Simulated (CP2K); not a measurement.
# PM3 run of CH2GaNO (SMILES N#[C][GaH][OH]), part 2 of 2

CP2K 2026.2.

## 3. The doublet anion

molecule.xyz reads:

```xyz
6

N      1.518790    -1.865140     1.378610
C      0.999460    -1.077100     0.727680
Ga     0.178360     0.295220    -0.447630
O     -1.410450     0.651240     0.004930
H      0.970070     0.912550    -1.616000
H     -2.256220     1.083230    -0.047590
```

job.inp reads:

```
&global
  project_name job
  run_type ENERGY
  print_level MEDIUM
&end global

&force_eval
  method QS
  &dft
    charge -1
    multiplicity 2
    unrestricted_kohn_sham T
    &qs
      method PM3
      eps_default 1.0E-10
      &se
        &coulomb
          cutoff [angstrom] 50
          rc_range [angstrom] 0
        &end coulomb
        &exchange
          cutoff [angstrom] 50
          rc_range [angstrom] 0
        &end exchange
      &end se
    &end qs
    &poisson
      periodic NONE
      poisson_solver ANALYTIC
    &end poisson
    &scf
      scf_guess ATOMIC
      eps_scf 1.0E-06
      max_scf 80
      added_mos 2
      &diagonalization
        algorithm STANDARD
      &end diagonalization
      &mixing
        method DIRECT_P_MIXING
        alpha 0.4
      &end mixing
    &end scf
    &print
      &moments
        periodic F
        reference COM
        max_moment 1
      &end moments
      &mo ON
        energies T
        occupation_numbers T
        ndigits 6
        &each
          qs_scf 0
        &end each
        add_last NUMERIC
      &end mo
      &hirshfeld OFF
      &end hirshfeld
    &end print
  &end dft
  &subsys
    &cell
      abc [angstrom] 13.8 12.9 13
      periodic NONE
    &end cell
    &topology
      coord_file_name molecule.xyz
      coord_file_format XYZ
      &center_coordinates
      &end center_coordinates
    &end topology
  &end subsys
&end force_eval
```

Launch:

```bash
$ OMP_NUM_THREADS=1 cp2k.psmp job.inp > job.out
```

The log of the run:

```text
CP2K| version string:                                       CP2K version 2026.2
 CP2K| Input file name                                                   job.inp

 GLOBAL| Basis set file name                                           BASIS_SET
 GLOBAL| Potential file name                                           POTENTIAL
 GLOBAL| Coordinate file name                                       molecule.xyz
 GLOBAL| Method name                                                        CP2K
 GLOBAL| Project name                                                        job
 GLOBAL| Run type                                                         ENERGY
 GLOBAL| FFT library                                                       FFTW3
 GLOBAL| Diagonalization library                                       ScaLAPACK
 GLOBAL| Global print level                                               MEDIUM
 GLOBAL| Total number of message passing processes                             1
 GLOBAL| Number of threads for this process                                    1
 GLOBAL| CPU model name                                                  UNKNOWN

 CELL| Volume [angstrom^3]:                                          2314.260000
 CELL| Vector a [angstrom]:      13.800     0.000     0.000   |a| =    13.800000
 CELL| Vector b [angstrom]:       0.000    12.900     0.000   |b| =    12.900000
 CELL| Vector c [angstrom]:       0.000     0.000    13.000   |c| =    13.000000
 CELL| Angle (b,c), alpha [degree]:                                    90.000000
 CELL| Angle (a,c), beta  [degree]:                                    90.000000
 CELL| Angle (a,b), gamma [degree]:                                    90.000000
 CELL| Numerically orthorhombic:                                             YES
 CELL| Periodicity                                                          NONE

 GENERATE|  Preliminary Number of Bonds generated:                             0
 GENERATE|  Achieved consistency in connectivity generation.

                                   2008 - 2015

 SEMIEMPIRICAL|                             Coulomb Integral cutoff/taper values
 SEMIEMPIRICAL| Cutoff [a.u.]                                             94.486
 SEMIEMPIRICAL| Taper  [a.u.]                                             94.486
 SEMIEMPIRICAL| Range  [a.u.]                                              0.000

 SEMIEMPIRICAL|                            Exchange Integral cutoff/taper values
 SEMIEMPIRICAL| Cutoff [a.u.]                                             94.486
 SEMIEMPIRICAL| Taper  [a.u.]                                             94.486
 SEMIEMPIRICAL| Range  [a.u.]                                              0.000

 ATOMIC KIND INFORMATION

  1. Atomic kind: N                                     Number of atoms:       1

     Orbital Basis Set                                           Nitrogen_STO-6G

       Number of orbital shell sets:                                           2
       Number of orbital shells:                                               2
       Number of primitive Cartesian functions:                               12
       Number of Cartesian basis functions:                                    4
       Number of spherical basis functions:                                    4
       Norm type:                                                              2

     AE Potential information for                                       Nitrogen
       Gaussian exponent of the core charge distribution:               3.555556
       Electronic configuration (s p d ...):                       2   3   0   0

  2. Atomic kind: C                                     Number of atoms:       1

     Orbital Basis Set                                             Carbon_STO-6G

       Number of orbital shell sets:                                           2
       Number of orbital shells:                                               2
       Number of primitive Cartesian functions:                               12
       Number of Cartesian basis functions:                                    4
       Number of spherical basis functions:                                    4
       Norm type:                                                              2

     AE Potential information for                                         Carbon
       Gaussian exponent of the core charge distribution:               3.373250
       Electronic configuration (s p d ...):                       2   2   0   0

  3. Atomic kind: Ga                                    Number of atoms:       1

     Orbital Basis Set                                            Gallium_STO-6G

       Number of orbital shell sets:                                           2
       Number of orbital shells:                                               2
       Number of primitive Cartesian functions:                               12
       Number of Cartesian basis functions:                                    4
       Number of spherical basis functions:                                    4
       Norm type:                                                              2

     AE Potential information for                                        Gallium
       Gaussian exponent of the core charge distribution:               1.259763
       Electronic configuration (s p d ...):                       2   1   0   0

  4. Atomic kind: O                                     Number of atoms:       1

     Orbital Basis Set                                             Oxygen_STO-6G

[... 101 lines left out ...]
  Step     Update method      Time    Convergence         Total energy    Change
[... 35 lines left out ...]
  *** SCF run converged in    33 steps ***

  Core-core repulsion energy [eV]:                            851.89600959965105
  Core Hamiltonian energy [eV]:                             -1084.08028000652803
  Two-electron integral energy [eV]:                         -865.68097036739164
  Electronic energy [eV]:                                   -1516.92076519022362

  Total energy [eV]:                                         -665.02475559057268

  Atomic reference energy [eV]:                               663.90864800962231
  Heat of formation [kcal/mol]:                               -25.73805429527267

 MO| ALPHA EIGENVALUES AND OCCUPATION NUMBERS
 MO|
 MO|  Index      Eigenvalue [a.u.]        Eigenvalue [eV]             Occupation
 MO|      1              -1.130060             -30.750495               1.000000
 MO|      2              -0.966500             -26.299811               1.000000
 MO|      3              -0.511511             -13.918917               1.000000
[... 9 lines of this table left out ...]
 MO|     13               0.134141               3.650150               0.000000
 MO| Sum:                                                              11.000000
 MO| E(Fermi):           -0.137135 a.u.         -3.731628 eV
 MO| Band gap:            0.220657 a.u.          6.004384 eV

 MO| BETA EIGENVALUES AND OCCUPATION NUMBERS
 MO|
 MO|  Index      Eigenvalue [a.u.]        Eigenvalue [eV]             Occupation
 MO|      1              -1.123879             -30.582305               1.000000
 MO|      2              -0.967175             -26.318180               1.000000
 MO|      3              -0.493923             -13.440321               1.000000
[... 8 lines of this table left out ...]
 MO|     12               0.093873               2.554405               0.000000
 MO| Sum:                                                              10.000000
 MO| E(Fermi):           -0.229282 a.u.         -6.239088 eV
 MO| Band gap:            0.310517 a.u.          8.449593 eV

 POPULATION ANALYSIS

 # Atom  Element  Kind  Atomic population (alpha,beta)   Net charge  Spin moment
      1     N        1           2.668569     2.611518    -0.280087     0.057051
      2     C        2           2.021196     2.101429    -0.122626    -0.080233
      3     Ga       3           2.071188     1.192813    -0.264001     0.878376
      4     O        4           3.435102     3.111916    -0.547018     0.323186
      5     H        5           0.390226     0.563541     0.046233    -0.173314
      6     H        5           0.413717     0.418784     0.167499    -0.005066
 # Total charge and spin        11.000000    10.000000    -1.000000

 SE_DIPOLE| Dipole type                                             non-periodic
 SE_DIPOLE| Moment [a.u.]           0.57433426      -0.89188714       0.74847792
 SE_DIPOLE| Moment [Debye]          1.45981193      -2.26695078       1.90244093
 SE_DIPOLE| Derivative [a.u.]       0.00000000       0.00000000       0.00000000

 ENERGY| Total FORCE_EVAL ( QS ) energy [hartree]            -24.439211143991194

 MEMORY| Estimated peak process memory [MiB]                                 138

 -------------------------------------------------------------------------------
 ----                             MULTIGRID INFO                            ----
 -------------------------------------------------------------------------------
 total grid count     :          2970              cutoff [a.u.]            1.00

 -------------------------------------------------------------------------------
 -                                                                             -
 -                                T I M I N G                                  -
 -                                                                             -
 -------------------------------------------------------------------------------
 SUBROUTINE                       CALLS  ASD         SELF TIME        TOTAL TIME
                                MAXIMUM       AVERAGE  MAXIMUM  AVERAGE  MAXIMUM
 CP2K                                 1  1.0    0.003    0.003    0.107    0.107
 qs_energies                          1  2.0    0.000    0.000    0.095    0.095
 scf_env_do_scf                       1  3.0    0.000    0.000    0.094    0.094
 scf_env_do_scf_inner_loop           33  4.0    0.002    0.002    0.094    0.094
 qs_scf_new_mos                      33  5.0    0.000    0.000    0.069    0.069
 calculate_dm_sparse                 66  6.0    0.000    0.000    0.045    0.045
 cp_dbcsr_plus_fm_fm_t               66  7.0    0.001    0.001    0.045    0.045
 dbcsr_multiply_generic              66  8.0    0.002    0.002    0.034    0.034
 qs_ks_update_qs_env                 33  5.0    0.000    0.000    0.019    0.019
 rebuild_ks_matrix                   33  6.0    0.000    0.000    0.018    0.018
 build_se_fock_matrix                33  7.0    0.000    0.000    0.018    0.018
 make_m2s                           132  9.0    0.001    0.001    0.018    0.018
 build_fock_matrix_coulomb           33  8.0    0.002    0.002    0.015    0.015
 dbcsr_finalize                    1141 10.3    0.003    0.003    0.012    0.012
 dbcsr_complete_redistribute        198  8.3    0.005    0.005    0.010    0.010
 -------------------------------------------------------------------------------

 -------------------------------------------------------------------------------
```

Run time: 0.48 s. Hardware: 1 thread of Arm Neoverse N1, shared host; peak memory 0.13 GiB.

## 4. Outcome

This closing draws on all 2 parts.

Level: PM3.

| quantity | value |
| --- | --- |
| singlet CH2GaNO: total energy | -24.33074 Eh |
| singlet CH2GaNO: dipole moment | 4.58 D |
| singlet CH2GaNO: HOMO energy | -11.32 eV |
| singlet CH2GaNO: heat of formation | 42.3 kcal/mol |
| doublet anion: total energy | -24.43921 Eh |
| doublet anion: HOMO energy (highest over α and β) | -3.73 eV |
| doublet anion: LUMO energy (lowest over α and β) | 2.21 eV |
| doublet anion: heat of formation | -25.7 kcal/mol |
| vertical electron affinity (to the doublet anion) | 2.952 eV |

At fixed nuclei the extra electron is bound by 2.95 eV (285 kJ/mol). A minimal valence basis can't be trusted even for the sign of an electron affinity.
